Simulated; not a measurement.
**CrRu: one candidate structure**

Where does CrRu go from the start given, nickel arsenide type (P6_3/mmc, No. 194)?

Program: an electronic-structure code. Level of theory: DFT PBE, scalar-relativistic, plane waves, PAW. These are calculated values, not measurements.

## Step 1: The starting structure

Symmetry: P6_3/mmc, No. 194, hexagonal system. Conventional cell: a = 3.428 Å, b = 3.428 Å, c = 4.897 Å, α = 90.00°, β = 90.00°, γ = 120.00°. Cr (site symmetry -3m) is surrounded by 6 Ru at 2.33 Å and 2 Cr at 2.45 Å. Ru (site symmetry -6m2) is surrounded by 6 Cr at 2.33 Å.

As a file:

```cif
data_structure
_symmetry_space_group_name_H-M 'P 1'
_symmetry_Int_Tables_number 1
_cell_length_a 3.4277
_cell_length_b 3.4277
_cell_length_c 4.8968
_cell_angle_alpha 90.000
_cell_angle_beta 90.000
_cell_angle_gamma 120.000
_cell_volume 49.83
loop_
_atom_site_label
_atom_site_type_symbol
_atom_site_fract_x
_atom_site_fract_y
_atom_site_fract_z
_atom_site_occupancy
Cr1 Cr 0.00000 0.00000 0.00000 1
Cr2 Cr 0.00000 0.00000 0.50000 1
Ru1 Ru 0.33333 0.66667 0.25000 1
Ru2 Ru 0.66667 0.33333 0.75000 1
```

## Step 2: Quick check of gap, pressure and forces

input.yaml

```yaml
crystal:
  lattice:
    - [3.4277427206, 0.0, 0.0]
    - [-1.7138713603, 2.9685122737, 0.0]
    - [0.0, 0.0, 4.8967757259]
  atoms:
    - { symbol: Cr, position: [0.0, 0.0, 0.0], spin: 3.0 }
    - { symbol: Cr, position: [0.0, 0.0, 0.5], spin: 3.0 }
    - { symbol: Ru, position: [0.3333333333, 0.6666666667, 0.25] }
    - { symbol: Ru, position: [0.6666666667, 0.3333333333, 0.75] }
basis:
  ecutwfc: 420
kpoints:
  mp_grid: { grid: [6, 6, 4] }
hamiltonian:
  xc: pbe
scf:
  occupations: { method: gaussian, width: 0.1 }
  lower_state_search: "off"
output:
  forces: true
  stress: true
  eigenvalues: true
  populations: true
magnetization:
  spin_polarized: true
```

Run with:

```bash
$ dft run input.yaml --threads 1 --pin off --max-ram 2560MiB --backend cpu --events-out ev --progress --plain --runs-dir out
```

The log of the run (excerpt; [...] marks lines left out):

```text
Warning: RAYON_NUM_THREADS=1 ignored (pool sized by the plan → 1); use --threads N
[...]
Pseudopotentials: kind: paw
Pseudopotential: Cr, paw, valence charge 14, recommended cutoff 420 eV (normal), Cr.paw
Pseudopotential: Ru, paw, valence charge 16, recommended cutoff 420 eV (normal), Ru.paw
Functional definition: PBE
[...]
Crystal: 4 atoms, lattice volume = 49.826 Å³
Basis set: ecut = 420 eV, 953 PW (Γ), exchange–correlation on 48×48×72 points (8 copies of the dense FFT grid, shifted against one another)
Bands: 40, of which v1, the nominal top of the filled ones, is band 30 counted from 1 (29 counted from 0)
Symmetry: 24 space group operations
Space group: P63/mmc (ITA 194), of the structure as read, at distance tolerance 3.7e-5 Å
Magnetic group: BNS 194.263 (UNI 1493), of the structure as read, at distance tolerance 3.7e-5 Å
k-points: 21 of 144
[...]
WARN: the starting moments were not kept: the SCF closed with an absolute magnetisation of 1.2e-4 μB, where they sum to 6 μB in size (2 sites). That is at most 0.1 of that sum. Measured as dr2_m measures the in/out step, that magnetisation stands 5.5e-9 eV from none, at or under the [...]
Free energy (F): -18508.844942 eV
[...]
E sigma→0 (E₀):  -18508.834349 eV
Entropy (-TS):   -0.021187 eV (-5.297 meV/atom)
Fermi energy:    22.027509 eV
[...]
--- Forces (eV/Å), atoms counted from 1 ---
  atom   1  Cr    -0.00000000    -0.00000000     0.00000000
  atom   2  Cr     0.00000000    -0.00000000     0.00000000
  atom   3  Ru     0.00000000     0.00000000     0.00000000
  atom   4  Ru     0.00000000    -0.00000000     0.00000000
[...]
--- Stress (GPa, compression-positive) ---
       47.917361       0.000000       0.000000
        0.000000      47.917361       0.000000
        0.000000       0.000000      39.866377
  P = ⅓ Tr σ = 45.2337 GPa (452.337 kbar)
--- Band table (eV; the first three rows and the last of 42) ---
[...]
--- Löwdin populations: 4 sites ---
  site symbol       q [e]    m [muB]
     0     Cr     13.8742     0.0001
     1     Cr     13.8742     0.0001
     2     Ru     16.0102    -0.0000
     3     Ru     16.0102    -0.0000
  spilling = 0.003853 (of n_electrons = 60.000000)
```

Wall time 11 s (1 thread of Arm Neoverse V1, shared host); peak memory 0.36 GiB.

By site:

| atom | Löwdin electrons |
| --- | --- |
| Cr1 | 13.87 |
| Cr2 | 13.87 |
| Ru3 | 16.01 |
| Ru4 | 16.01 |

The Löwdin counts miss 0.23 of the 60 electrons, which the atomic orbitals do not span, so they are no charges.

The probe gives pressure 45.2 GPa, largest force 0.00 eV/Å, gap on this mesh none (metal). Stress or forces are large, so a loose relaxation on a coarse mesh comes first.

## Step 3: Coarse relaxation

Changes to input.yaml since step 2:

```diff
@@ -6,4 +6,4 @@
   atoms:
-    - { symbol: Cr, position: [0.0, 0.0, 0.0], spin: 3.0 }
-    - { symbol: Cr, position: [0.0, 0.0, 0.5], spin: 3.0 }
+    - { symbol: Cr, position: [0.0, 0.0, 0.0] }
+    - { symbol: Cr, position: [0.0, 0.0, 0.5] }
     - { symbol: Ru, position: [0.3333333333, 0.6666666667, 0.25] }
@@ -23,4 +23,6 @@
   eigenvalues: true
-  populations: true
-magnetization:
-  spin_polarized: true
+relax:
+  adjacent_minimum: "off"
+  f_tol: 0.04
+  max_steps: 70
+  cell: { stress_tol: 0.4 }
```

Run with:

```bash
$ dft run input.yaml --threads 1 --pin off --max-ram 2560MiB --backend cpu --events-out ev --progress --plain --runs-dir out
```

The log of the run:

```text
Warning: RAYON_NUM_THREADS=1 ignored (pool sized by the plan → 1); use --threads N
Engine: dft, aarch64-unknown-linux-gnu
Pseudopotentials: kind: paw
Pseudopotential: Cr, paw, valence charge 14, recommended cutoff 420 eV (normal), Cr.paw
Pseudopotential: Ru, paw, valence charge 16, recommended cutoff 420 eV (normal), Ru.paw
Functional definition: PBE
  parameter kappa = 0.804
  parameter beta = 0.06672455060314922
  exchange = pbe_x(kappa = kappa, mu = beta*pi^2/3)
  correlation = pbe_c(beta = beta)
Crystal: 4 atoms, lattice volume = 49.826 Å³
Basis set: ecut = 420 eV, 953 PW (Γ), exchange–correlation on 48×48×72 points (8 copies of the dense FFT grid, shifted against one another)
Bands: 36, of which v1, the nominal top of the filled ones, is band 30 counted from 1 (29 counted from 0)
Symmetry: 24 space group operations
Space group: P63/mmc (ITA 194), of the structure as read, at distance tolerance 3.7e-5 Å
k-points: 21 of 144
Non-local potential: Cr, projectors of the file, l = 0: 3, l = 1: 2, l = 2: 3, l = 3: 1
Non-local potential: Ru, projectors of the file, l = 0: 3, l = 1: 2, l = 2: 2, l = 3: 1
PAW form: soft (Blöchl's): semilocal exchange-correlation on the pseudo side does not see the compensation charge
PAW one-centre angular grid: Cr, 590 points (default); XC on 64 Gauss nodes
PAW one-centre angular grid: Ru, 590 points (default); XC on 64 Gauss nodes
Initial density: superposition of atomic densities (neutral atoms: chi_scale 0, normalization atom), corrected by the library's trained network
Initial wavefunctions: pseudopotential atomic-orbital guess
Functional: x = pbe(κ = 0.804, μ = 0.2195149727645171), c = pbe(β = 0.06672455060314922)
SCF iter   1: F=—  HF=-18508.860173 eV  |F-HF|=—  |Δ(HF+E_count)|=         —  Δρ=1.89e-2  dr2=1.73e-1  ethr=1.77e-3  ⟨swp⟩=5.0  Hψ=2539  notcnv=0
preconditioner: auto → Resta (q_TF=auto, 2.814 Å⁻¹)  ε∞=41.9  [insulator: Δε(μ)=0.139 eV  Ē_g=4.350 eV  σ=0.100 eV  W_gap=0.58  n_scr=22 (ndim 8)  ℏωp=27.8 eV  f_vac=0.000  D(μ)=3.96/eV (n_scr^D=40)  ε∞_Penn≈41.9]
SCF iter   2: F=—  HF=-18508.846738 eV  |F-HF|=—  |Δ(HF+E_count)|=   1.34e-2  Δρ=8.37e-3  dr2=3.36e-2  ethr=2.88e-4  ⟨swp⟩=1.0  Hψ=924  notcnv=0
SCF iter   3: F=—  HF=-18508.844825 eV  |F-HF|=—  |Δ(HF+E_count)|=   1.91e-3  Δρ=1.27e-3  dr2=5.39e-4  ethr=5.61e-5  ⟨swp⟩=1.7  Hψ=780  notcnv=0
SCF iter   4: F=—  HF=-18508.844921 eV  |F-HF|=—  |Δ(HF+E_count)|=   9.54e-5  Δρ=2.59e-4  dr2=2.60e-5  ethr=8.98e-7  ⟨swp⟩=2.2  Hψ=1226  notcnv=0
SCF iter   5: F=—  HF=-18508.844942 eV  |F-HF|=—  |Δ(HF+E_count)|=   2.16e-5  Δρ=9.42e-5  dr2=4.50e-6  ethr=4.33e-8  ⟨swp⟩=2.2  Hψ=1194  notcnv=0
SCF iter   6: F=—  HF=-18508.844942 eV  |F-HF|=—  |Δ(HF+E_count)|=   1.25e-8  Δρ=2.01e-5  dr2=2.40e-7  ethr=7.50e-9  ⟨swp⟩=2.3  Hψ=1009  notcnv=0
SCF iter   7: F=-18508.844942 eV  HF=-18508.844942 eV  |F-HF|=1.51e-8  |Δ(HF+E_count)|=   1.78e-8  Δρ=7.55e-6  dr2=2.19e-8  ethr=1.67e-10  ⟨swp⟩=6.4  Hψ=2612  notcnv=0
SCF 1 converged in 7 iterations: F = -18508.844942 eV  dr2 = 2.19e-8
relax step   1: F+E_penalty+E_count = -18508.84494232 eV  Δ(F+E_penalty+E_count) = +0.000e0 eV  max|allowed force component| = 2.544e-17 eV/Å  Δτ_max = 0.0000 Å  P = +45.233 GPa  Ω = 49.826 Å³  (7 SCF iters, dr2 threshold 1.00e-7 eV, accepted)
Crystal: 4 atoms, lattice volume = 56.161 Å³
Basis set: ecut = 420 eV, 1085 PW (Γ), exchange–correlation on 48×48×72 points (8 copies of the dense FFT grid, shifted against one another)
Initial density: handed on by an earlier stage of this run
Initial wavefunctions: those handed on with the density
iter 1 solved again at ethr=9.12e-4 eV; its pass at ethr=3.10e-3 eV (dr2=5.47e-1 eV) is discarded
SCF iter   1: F=—  HF=-18509.879780 eV  |F-HF|=—  |Δ(HF+E_count)|=         —  Δρ=2.70e-2  dr2=5.50e-1  ethr=9.12e-4  ⟨swp⟩=1.0  Hψ=3532  notcnv=0
preconditioner: auto → Kerker (q_TF=auto, 2.759 Å⁻¹)  [metal: Δε(μ)=0.038 eV  Ē_g=3.819 eV  σ=0.100 eV  W_gap=0.20  n_scr=22 (ndim 8)  ℏωp=26.2 eV  f_vac=0.000  D(μ)=7.31/eV (n_scr^D=108)]
SCF iter   2: F=—  HF=-18509.859392 eV  |F-HF|=—  |Δ(HF+E_count)|=   2.04e-2  Δρ=1.13e-2  dr2=1.01e-1  ethr=9.12e-4  ⟨swp⟩=2.0  Hψ=870  notcnv=0
SCF iter   3: F=—  HF=-18509.855863 eV  |F-HF|=—  |Δ(HF+E_count)|=   3.53e-3  Δρ=1.82e-3  dr2=2.00e-3  ethr=1.68e-4  ⟨swp⟩=1.0  Hψ=757  notcnv=0
SCF iter   4: F=—  HF=-18509.855792 eV  |F-HF|=—  |Δ(HF+E_count)|=   7.05e-5  Δρ=4.86e-4  dr2=9.14e-5  ethr=3.34e-6  ⟨swp⟩=2.1  Hψ=1261  notcnv=0
SCF iter   5: F=—  HF=-18509.855822 eV  |F-HF|=—  |Δ(HF+E_count)|=   2.94e-5  Δρ=1.20e-4  dr2=8.77e-6  ethr=1.52e-7  ⟨swp⟩=2.3  Hψ=1070  notcnv=0
SCF iter   6: F=—  HF=-18509.855821 eV  |F-HF|=—  |Δ(HF+E_count)|=   3.28e-7  Δρ=4.14e-5  dr2=1.47e-6  ethr=1.46e-8  ⟨swp⟩=1.1  Hψ=759  notcnv=0
SCF iter   7: F=-18509.855821 eV  HF=-18509.855821 eV  |F-HF|=4.40e-8  |Δ(HF+E_count)|=   7.79e-8  Δρ=1.23e-5  dr2=1.08e-7  ethr=6.67e-10  ⟨swp⟩=5.0  Hψ=2882  notcnv=0
SCF 2 converged in 7 iterations: F = -18509.855821 eV  dr2 = 1.08e-7
relax step   2: F+E_penalty+E_count = -18509.85582125 eV  Δ(F+E_penalty+E_count) = -1.011e0 eV  max|allowed force component| = 2.244e-16 eV/Å  Δτ_max = 0.0000 Å  P = +7.632 GPa  Ω = 56.161 Å³  energy of the carried Pulay correction = -4.121e-3 eV  (7 SCF iters, dr2 threshold 4.00e-7 eV, accepted)
Crystal: 4 atoms, lattice volume = 57.770 Å³
Basis set: ecut = 420 eV, 1133 PW (Γ), exchange–correlation on 48×48×72 points (8 copies of the dense FFT grid, shifted against one another)
iter 1 solved again at ethr=9.30e-6 eV; its pass at ethr=3.10e-3 eV (dr2=5.58e-3 eV) is discarded
SCF iter   1: F=—  HF=-18509.947734 eV  |F-HF|=—  |Δ(HF+E_count)|=         —  Δρ=4.97e-3  dr2=5.03e-3  ethr=9.30e-6  ⟨swp⟩=2.1  Hψ=4042  notcnv=0
preconditioner: auto → Kerker (q_TF=auto, 2.746 Å⁻¹)  [metal: Δε(μ)=0.008 eV  Ē_g=3.638 eV  σ=0.100 eV  W_gap=0.04  n_scr=22 (ndim 8)  ℏωp=25.9 eV  f_vac=0.000  D(μ)=7.38/eV (n_scr^D=108)]
SCF iter   2: F=—  HF=-18509.947601 eV  |F-HF|=—  |Δ(HF+E_count)|=   1.34e-4  Δρ=2.84e-3  dr2=1.75e-3  ethr=8.39e-6  ⟨swp⟩=1.0  Hψ=756  notcnv=0
SCF iter   3: F=—  HF=-18509.947590 eV  |F-HF|=—  |Δ(HF+E_count)|=   1.08e-5  Δρ=3.17e-4  dr2=3.99e-5  ethr=2.91e-6  ⟨swp⟩=2.2  Hψ=1008  notcnv=0
SCF iter   4: F=—  HF=-18509.947577 eV  |F-HF|=—  |Δ(HF+E_count)|=   1.27e-5  Δρ=1.05e-4  dr2=4.93e-6  ethr=6.64e-8  ⟨swp⟩=2.1  Hψ=1086  notcnv=0
iter 5 did not close the SCF: its close was put off for the readings that it lacked (scf_convergence_deferred on its scf_iter line)
SCF iter   5: F=-18509.947577 eV  HF=-18509.947577 eV  |F-HF|=3.77e-8  |Δ(HF+E_count)|=   1.08e-7  Δρ=2.71e-5  dr2=3.88e-7  ethr=8.22e-9  ⟨swp⟩=2.5  Hψ=1187  notcnv=0
SCF iter   6: F=-18509.947577 eV  HF=-18509.947577 eV  |F-HF|=1.31e-9  |Δ(HF+E_count)|=   4.79e-8  Δρ=6.47e-6  dr2=1.73e-8  ethr=6.47e-10  ⟨swp⟩=3.0  Hψ=2709  notcnv=0
SCF 3 converged in 6 iterations: F = -18509.947577 eV  dr2 = 1.73e-8
relax step   3: F+E_penalty+E_count = -18509.94757715 eV  Δ(F+E_penalty+E_count) = -9.176e-2 eV  max|allowed force component| = 3.701e-17 eV/Å  Δτ_max = 0.0000 Å  P = +0.848 GPa  Ω = 57.770 Å³  energy of the carried Pulay correction = -5.117e-3 eV  (6 SCF iters, dr2 threshold 4.00e-7 eV, accepted)
[... 12 lines left out ...]
relax step   4: F+E_penalty+E_count = -18510.04882925 eV  Δ(F+E_penalty+E_count) = -1.013e-1 eV  max|allowed force component| = 6.245e-17 eV/Å  Δτ_max = 0.0000 Å  P = -3.048 GPa  Ω = 58.564 Å³  energy of the carried Pulay correction = -5.667e-3 eV  (7 SCF iters, dr2 threshold 4.00e-7 eV, accepted)
[... 13 lines left out ...]
relax step   5: F+E_penalty+E_count = -18510.05179746 eV  Δ(F+E_penalty+E_count) = -2.968e-3 eV  max|allowed force component| = 2.082e-17 eV/Å  Δτ_max = 0.0000 Å  P = -1.613 GPa  Ω = 57.975 Å³  energy of the carried Pulay correction = -5.377e-3 eV  (7 SCF iters, dr2 threshold 4.00e-7 eV, accepted)
[... 10 lines left out ...]
relax step   6: F+E_penalty+E_count = -18510.06791893 eV  Δ(F+E_penalty+E_count) = -1.612e-2 eV  max|allowed force component| = 4.973e-17 eV/Å  Δτ_max = 0.0000 Å  P = +0.418 GPa  Ω = 57.570 Å³  energy of the carried Pulay correction = -5.108e-3 eV  (6 SCF iters, dr2 threshold 4.00e-7 eV, accepted)
[... 12 lines left out ...]
relax step   7: F+E_penalty+E_count = -18510.06801616 eV  Δ(F+E_penalty+E_count) = -9.723e-5 eV  max|allowed force component| = 8.442e-17 eV/Å  Δτ_max = 0.0000 Å  P = +0.005 GPa  Ω = 57.669 Å³  energy of the carried Pulay correction = -5.168e-3 eV  (6 SCF iters, dr2 threshold 4.00e-7 eV, accepted)
[... 12 lines left out ...]
relax step   8: F+E_penalty+E_count = -18510.10064009 eV  Δ(F+E_penalty+E_count) = -3.262e-2 eV  max|allowed force component| = 7.633e-17 eV/Å  Δτ_max = 0.0000 Å  P = +1.149 GPa  Ω = 57.669 Å³  stress off target by 1.63e0 GPa  SCF on the basis re-selected at this cell (its energy is not comparable with the rows above)  (7 SCF iters)
[... 12 lines left out ...]
relax step   9: F+E_penalty+E_count = -18510.10338566 eV  Δ(F+E_penalty+E_count) = -2.746e-3 eV  max|allowed force component| = 4.163e-17 eV/Å  Δτ_max = 0.0000 Å  P = +0.155 GPa  Ω = 57.931 Å³  energy of the carried Pulay correction = -1.378e-4 eV  (6 SCF iters, dr2 threshold 4.00e-7 eV, accepted)
iter 1 solved again at ethr=1.26e-7 eV; its pass at ethr=3.10e-3 eV (dr2=7.59e-5 eV) is discarded
SCF iter   1: F=—  HF=-18510.103412 eV  |F-HF|=—  |Δ(HF+E_count)|=         —  Δρ=1.47e-4  dr2=2.91e-7  ethr=1.26e-7  ⟨swp⟩=3.0  Hψ=4637  notcnv=0
preconditioner: auto → Kerker (q_TF=auto, 2.744 Å⁻¹)  [metal: Δε(μ)=0.072 eV  Ē_g=3.650 eV  σ=0.100 eV  W_gap=0.35  n_scr=22 (ndim 8)  ℏωp=25.8 eV  f_vac=0.000  D(μ)=6.32/eV (n_scr^D=84)]
SCF iter   2: F=—  HF=-18510.103517 eV  |F-HF|=—  |Δ(HF+E_count)|=   1.05e-4  Δρ=7.44e-5  dr2=7.23e-8  ethr=4.85e-10  ⟨swp⟩=2.0  Hψ=1366  notcnv=0
iter 3 did not close the SCF: its close was put off for the readings that it lacked (scf_convergence_deferred on its scf_iter line)
SCF iter   3: F=-18510.103528 eV  HF=-18510.103528 eV  |F-HF|=5.72e-9  |Δ(HF+E_count)|=   1.11e-5  Δρ=2.73e-6  dr2=1.86e-9  ethr=1.20e-10  ⟨swp⟩=1.0  Hψ=756  notcnv=0
iter 4 did not close the SCF: its close was put off for the readings that it lacked (scf_convergence_deferred on its scf_iter line)
SCF iter   4: F=-18510.103528 eV  HF=-18510.103528 eV  |F-HF|=1.82e-11  |Δ(HF+E_count)|=   7.24e-9  Δρ=4.95e-7  dr2=8.33e-11  ethr=3.10e-12  ⟨swp⟩=2.1  Hψ=1290  notcnv=0
iter 5 did not close the SCF: its close was put off for the readings that it lacked (scf_convergence_deferred on its scf_iter line)
SCF iter   5: F=-18510.103528 eV  HF=-18510.103528 eV  |F-HF|=0.00e0  |Δ(HF+E_count)|=  3.64e-11  Δρ=1.43e-7  dr2=1.03e-11  ethr=1.00e-12  ⟨swp⟩=1.0  Hψ=756  notcnv=0
iter 6 did not close the SCF: its close was put off for the readings that it lacked (scf_convergence_deferred on its scf_iter line)
SCF iter   6: F=-18510.103528 eV  HF=-18510.103528 eV  |F-HF|=0.00e0  |Δ(HF+E_count)|=    0.00e0  Δρ=4.07e-8  dr2=8.71e-13  ethr=1.00e-12  ⟨swp⟩=1.0  Hψ=756  notcnv=0
SCF iter   7: F=-18510.103528 eV  HF=-18510.103528 eV  |F-HF|=0.00e0  |Δ(HF+E_count)|=    0.00e0  Δρ=1.23e-8  dr2=6.09e-14  ethr=1.00e-12  ⟨swp⟩=1.7  Hψ=1626  notcnv=0
SCF 10 converged in 7 iterations: F = -18510.103528 eV  dr2 = 6.09e-14
relax step  10: F+E_penalty+E_count = -18510.10352793 eV  Δ(F+E_penalty+E_count) = -1.423e-4 eV  max|allowed force component| = 2.776e-17 eV/Å  Δτ_max = 0.0000 Å  P = +0.149 GPa  Ω = 57.931 Å³  stress off target by 2.14e-1 GPa  SCF on the basis re-selected at this cell (its energy is not comparable with the rows above)  (7 SCF iters)
basis re-selected at this cell: Δ(F+E_penalty+E_count) = -1.423e-4 eV, ΔP = -0.005 GPa vs the last step (what re-selecting the basis moved, of the pressure what is left beyond the Pulay correction that the steps carried, after the strain that the cell walked since its last selection, with what the two solves' SCF thresholds leave and, on support functions, any second-order correction that the steps lacked; it is no measure of the basis error at this ecutwfc). This SCF's stress stands 2.14e-1 GPa from its target on what of the cell is left free (relax.cell.stress_tol is 4.00e-1 GPa) and its largest allowed force component is 2.78e-17 eV/Å (relax.f_tol is 4.00e-2 eV/Å): within both
SCF converged after 7 iterations
Free energy (F): -18510.103528 eV
Harris-Foulkes:  -18510.103528 eV  (|F-HF|=0.00e0)
Internal energy: -18510.071951 eV  (E = F + TS)
E sigma→0 (E₀):  -18510.087740 eV
Entropy (-TS):   -0.031577 eV (-7.894 meV/atom)
Fermi energy:    18.260136 eV
--- Per-component energies (eV) ---
  E_band       = -587.811629
  E_kinetic    = 1716.942625
  E_local      = -5852.181434  (includes V_loc(G=0)·N_el)
  E_nonlocal   = 849.446140
  E_hartree    = 2229.292421
  E_xc         = -658.849221
  E_vxc        = -832.592791  (∫ρ·V_xc dr)
  E_paw        = -9314.714523  (= ΣΔE_a)
  E_vpaw       = -928.011379  (= ΣTr[D̂ρ^β])
  E_aug_tail   = 0.000364  (compensation charges beyond the density's cutoff)
  E_ewald      = -7480.008324
  E_smearing   = -0.031577  (= −TS)
  E_closure    = -0.000000  (closes the sum)
  Σ components = -18510.103528   (vs F -18510.103528, Δ=0.00e0)
--- Forces (eV/Å), atoms counted from 1 ---
  atom   1  Cr    -0.00000000     0.00000000    -0.00000000
  atom   2  Cr    -0.00000000     0.00000000     0.00000000
  atom   3  Ru     0.00000000     0.00000000     0.00000000
  atom   4  Ru     0.00000000    -0.00000000     0.00000000
  max |Σ_I F_I| component: 3.45e-30 eV/Å
--- Stress (GPa, compression-positive) ---
        0.214410       0.000000       0.000000
        0.000000       0.214410       0.000000
        0.000000       0.000000       0.018736
  P = ⅓ Tr σ = 0.1492 GPa (1.492 kbar)
--- Band table (eV; the first three rows and the last of 21) ---
  k-point 0: bands = ["-54.4460", "-54.3961", "-53.5878", "-53.4307", "-25.5248", "-25.1660", "-25.1660", "-24.8172", "-24.8172", "-24.4907", "-24.4894", "-24.4894", "-24.4167", "-24.2185", "-24.2185", "-24.1654", "11.1629", "13.8776", "13.8776", "14.2838", "14.2838", "14.3702", "14.5831", "15.6685", "15.6685", "16.9000", "16.9000", "17.1141", "17.5224", "17.5224", "18.3870", "19.5354", "19.5354", "19.7138", "19.7138", "20.8551"]
  k-point 1: bands = ["-54.4382", "-54.4029", "-53.5656", "-53.4545", "-25.3665", "-25.1275", "-25.1275", "-24.8928", "-24.8928", "-24.6164", "-24.4254", "-24.4254", "-24.3935", "-24.2459", "-24.2459", "-24.2351", "11.7036", "14.0807", "14.0807", "14.2411", "14.3805", "14.3805", "14.9876", "15.4891", "15.4891", "15.9956", "15.9956", "16.3447", "18.3409", "18.5112", "18.5112", "19.4876", "19.4876", "19.8374", "19.8374", "20.4620"]
  k-point 2: bands = ["-54.4200", "-54.4200", "-53.5109", "-53.5109", "-25.0241", "-25.0241", "-25.0241", "-25.0241", "-24.9825", "-24.9825", "-24.3301", "-24.3301", "-24.3219", "-24.3219", "-24.3219", "-24.3219", "13.0927", "13.0927", "14.4544", "14.4544", "14.4544", "14.4544", "15.3281", "15.3281", "15.3281", "15.3281", "15.6527", "15.6527", "18.7845", "18.7845", "19.2658", "19.2658", "19.2658", "19.2658", "20.2716", "20.2716"]
  k-point 20: bands = ["-54.4047", "-54.4047", "-53.5263", "-53.5263", "-25.1869", "-25.1869", "-25.0888", "-25.0888", "-24.8923", "-24.8923", "-24.3467", "-24.3467", "-24.3399", "-24.3399", "-24.1650", "-24.1650", "14.6909", "14.6909", "14.9048", "14.9048", "15.1451", "15.1451", "15.6151", "15.6151", "15.7866", "15.7866", "16.5871", "16.5871", "16.9493", "16.9493", "18.3201", "18.3201", "18.9419", "18.9419", "19.7804", "19.7804"]
--- Relaxed structure (8 steps of the walk, 8 accepted, 2 SCFs on fresh bases) ---
  F+E_penalty+E_count = -18510.10352793 eV   max|allowed force component| = 2.776e-17 eV/Å   (the final SCF, on the basis selected at the relaxed cell)
  cell:  # Å, volume = 57.9314 Å³
    - [3.814736139848444, 0.0, 0.0]
    - [-1.907368069924222, 3.3036584058433394, 0.0]
    - [0.0, 0.0, 4.596783723003394]
  atoms:
    - { symbol: Cr, position: [1.2796073225744416e-33, 3.3926114292300494e-34, -3.9330572854309364e-35] }
    - { symbol: Cr, position: [1.2912288092772418e-33, 3.554807991583678e-34, 0.5] }
    - { symbol: Ru, position: [0.3333333333333333, 0.6666666666666667, 0.25] }
    - { symbol: Ru, position: [0.6666666666666667, 0.3333333333333333, 0.75] }
```

It took 23 s on 1 thread of Arm Neoverse V1, shared host; peak memory 0.35 GiB.

Relaxation path:

```csv
step,energy from step 1 (eV/cell),largest force component (eV/Å),pressure (GPa),volume (Å³)
1,0.0000,0.0000,45.23,49.83
2,-1.0109,0.0000,7.63,56.16
3,-1.1026,0.0000,0.85,57.77
4,-1.2039,0.0000,-3.05,58.56
5,-1.2069,0.0000,-1.61,57.98
6,-1.2230,0.0000,0.42,57.57
7,-1.2231,0.0000,0.00,57.67
8,-1.2557,0.0000,1.15,57.67
9,-1.2584,0.0000,0.15,57.93
10,-1.2586,0.0000,0.15,57.93
```

Step 1 is the start. Steps 8, 10 each repeat the geometry before them on a plane-wave basis chosen anew, so the energy can jump there without any move.

|  | before | after | change |
| --- | --- | --- | --- |
| a (Å) | 3.428 | 3.815 | +11.3 % |
| b (Å) | 3.428 | 3.815 | +11.3 % |
| c (Å) | 4.897 | 4.597 | -6.1 % |
| volume (Å³/atom) | 12.46 | 14.48 | +16.3 % |
| shortest distance (Å) | 2.327 | 2.298 | -1.2 % |
| space group (0.01 Å) | P6_3/mmc | P6_3/mmc | same |

Forces and stress were held to the start's 24 operations: a distortion of lower symmetry was not tested.

[end of part 1 of 3]
